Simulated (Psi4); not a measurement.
# I2 (SMILES II): B2PLYP/def2-SVP (density fitting, core potential, density fitting for correlation, sweep point 1)

Aim: the energy change on altering one bond length of I2 at B2PLYP/def2-SVP (density fitting, core potential, density fitting for correlation, sweep point 1), from 2 runs. 

The results are computed with Psi4 1.11.

**1. The system as given**

I2 has 2 atoms, charge 0, and is taken as a singlet. SMILES: `II`. Geometry: relaxed at PBE0-D4/def2-TZVP.

Bond lengths: I1–I2 2.656 Å.

**2. The energy at B2PLYP/def2-SVP (density fitting, core potential, density fitting for correlation, sweep point 1)**

Input file i2.dat:

```
memory 1600 mb

molecule system {
  0 1
  I      0.000000     0.000000     0.004660
  I      0.000000     0.000000     2.660350
  units angstrom
  symmetry c1
}

set basis def2-SVP
set puream true
set scf_type df
set dft_radial_points 99
set dft_spherical_points 590
set num_frozen_docc 8

E, wfn = energy("b2plyp", return_wfn=True)
```

On the command line:

```sh
$ psi4 i2.dat i2.out -n 1
```

i2.out:

```text
[...]
    !!!  WARNING: ECP capability is in beta. Please check occupations closely.  !!!
[...]
  Running in c1 symmetry.
[...]
  Nuclear repulsion =  124.538540518189222
[...]
  Multiplicity = 1
[...]
  Nalpha       = 25
  Nbeta        = 25
[...]
    Number of basis functions: 52
[...]
   @DF-RKS iter   1:  -594.61080372301433   -5.97159e+00   9.65448e-03 ADIIS/DIIS
[...]
   @DF-RKS iter   6:  -594.76923471978398   -5.18122e-07   9.14776e-07 DIIS
[...]
    Orbital Energies [Eh]
    ---------------------
    Doubly Occupied:
       1A     -7.244090     2A     -7.244068     3A     -5.203869
       4A     -5.203655     5A     -5.184707     6A     -5.184707
       7A     -5.184683     8A     -5.184683     9A     -2.107825
      10A     -2.102591    11A     -2.099623    12A     -2.099623
      13A     -2.098021    14A     -2.098021    15A     -2.081598
      16A     -2.081597    17A     -2.081468    18A     -2.081468
      19A     -0.847290    20A     -0.741568    21A     -0.419955
      22A     -0.370941    23A     -0.370941    24A     -0.300292
      25A     -0.300292
[...]
  @DF-RKS Final Energy:  -594.76923471978398
   => Energetics <=
    Nuclear Repulsion Energy =            124.5385405181892224
    One-Electron Energy =               -1283.7315741100705964
    Two-Electron Energy =                 585.7984314157953349
    DFT Exchange-Correlation Energy =     -21.3746325436978708
    Empirical Dispersion Energy =           0.0000000000000000
    VV10 Nonlocal Energy =                  0.0000000000000000
    Total Energy =                       -594.7692347197839808
[...]
 Multipole Moments:
 ------------------------------------------------------------------------------------
     Multipole            Electronic (a.u.)      Nuclear  (a.u.)        Total (a.u.)
 ------------------------------------------------------------------------------------
 L = 1.  Multiply by 2.5417464519 to convert [e a0] to [Debye]
 Dipole X            :         -0.0000000            0.0000000           -0.0000000
 Dipole Y            :         -0.0000000            0.0000000           -0.0000000
 Dipole Z            :         -0.0000000            0.0000000           -0.0000000
 Magnitude           :                                                    0.0000000
[...]
```

It took 3.6 s on 1 thread of Intel Xeon Platinum 8375C at 2.90GHz (Ice Lake), shared host; peak memory 0.33 GiB.

**3. The distorted shape, same level**

Input file i2.dat:

```
memory 1600 MB

molecule {
  0 1
  I      0.000000     0.000000    -1.323150
  I      0.000000     0.000000     2.660350
  units angstrom
  symmetry c1
}

set {
  reference rks
  puream true
  scf_type df
  dft_radial_points 99
  dft_spherical_points 590
  num_frozen_docc 8
}

energy('b2plyp/def2-SVP')
```

On the command line:

```sh
$ psi4 -i i2.dat -o i2.out -n 1
```

i2.out:

```text
[...]
    !!!  WARNING: ECP capability is in beta. Please check occupations closely.  !!!
[...]
  Running in c1 symmetry.
[...]
  Nuclear repulsion =   83.026423162733778
[...]
  Multiplicity = 1
[...]
  Nalpha       = 25
  Nbeta        = 25
[...]
    Number of basis functions: 52
[...]
   @DF-RKS iter   1:  -594.54151188254218   -6.38926e+00   9.31396e-03 DIIS/ADIIS
[...]
   @DF-RKS iter   8:  -594.68615184285022   -3.45112e-07   7.65336e-07 DIIS
[...]
    Orbital Energies [Eh]
    ---------------------
    Doubly Occupied:
       1A     -7.250919     2A     -7.250917     3A     -5.210990
       4A     -5.210989     5A     -5.190982     6A     -5.190981
       7A     -5.190981     8A     -5.190981     9A     -2.111214
      10A     -2.111046    11A     -2.105211    12A     -2.105211
      13A     -2.105151    14A     -2.105151    15A     -2.087167
      16A     -2.087167    17A     -2.087167    18A     -2.087166
      19A     -0.784568    20A     -0.774588    21A     -0.337660
      22A     -0.337658    23A     -0.333336    24A     -0.329261
      25A     -0.329260
[...]
  @DF-RKS Final Energy:  -594.68615184285022
   => Energetics <=
    Nuclear Repulsion Energy =             83.0264231627337779
    One-Electron Energy =               -1200.6010376887891198
    Two-Electron Energy =                 544.2066492089450094
    DFT Exchange-Correlation Energy =     -21.3181865257400283
    Empirical Dispersion Energy =           0.0000000000000000
    VV10 Nonlocal Energy =                  0.0000000000000000
    Total Energy =                       -594.6861518428502222
[...]
 Multipole Moments:
 ------------------------------------------------------------------------------------
     Multipole            Electronic (a.u.)      Nuclear  (a.u.)        Total (a.u.)
 ------------------------------------------------------------------------------------
 L = 1.  Multiply by 2.5417464519 to convert [e a0] to [Debye]
 Dipole X            :         -0.0000000            0.0000000           -0.0000000
 Dipole Y            :         -0.0000000            0.0000000           -0.0000000
 Dipole Z            :         -0.0000045            0.0000000           -0.0000045
 Magnitude           :                                                    0.0000045
[...]
```

Run time: 3.6 s. Hardware: 1 thread of Intel Xeon Platinum 8375C at 2.90GHz (Ice Lake), shared host; peak memory 0.32 GiB.

**4. Summary of results**

Level: B2PLYP/def2-SVP (density fitting, core potential, density fitting for correlation, sweep point 1), 8 core orbitals frozen.

| quantity | value |
| --- | --- |
| first shape: total energy | -594.84669 Eh |
| first shape: HOMO energy (SCF part's orbitals) | -8.17 eV |
| first shape: LUMO energy (SCF part's orbitals) | -2.45 eV |
| first shape: HOMO–LUMO gap (SCF part's orbitals) | 5.72 eV |
| distorted shape: total energy | -594.77659 Eh |
| distorted shape: HOMO energy (SCF part's orbitals) | -8.96 eV |
| distorted shape: LUMO energy (SCF part's orbitals) | -5.72 eV |
| distorted shape: HOMO–LUMO gap (SCF part's orbitals) | 3.24 eV |
| energy change with the I1–I2 bond stretched from 2.656 to 3.984 Å | 1.907 eV |

What this shows: With the I1–I2 bond stretched from 2.656 to 3.984 Å the energy rises by 1.91 eV (184 kJ/mol). The first shape isn't relaxed at this level, so the change isn't measured from a minimum. A restricted reference can't describe the breaking bond well at this length.
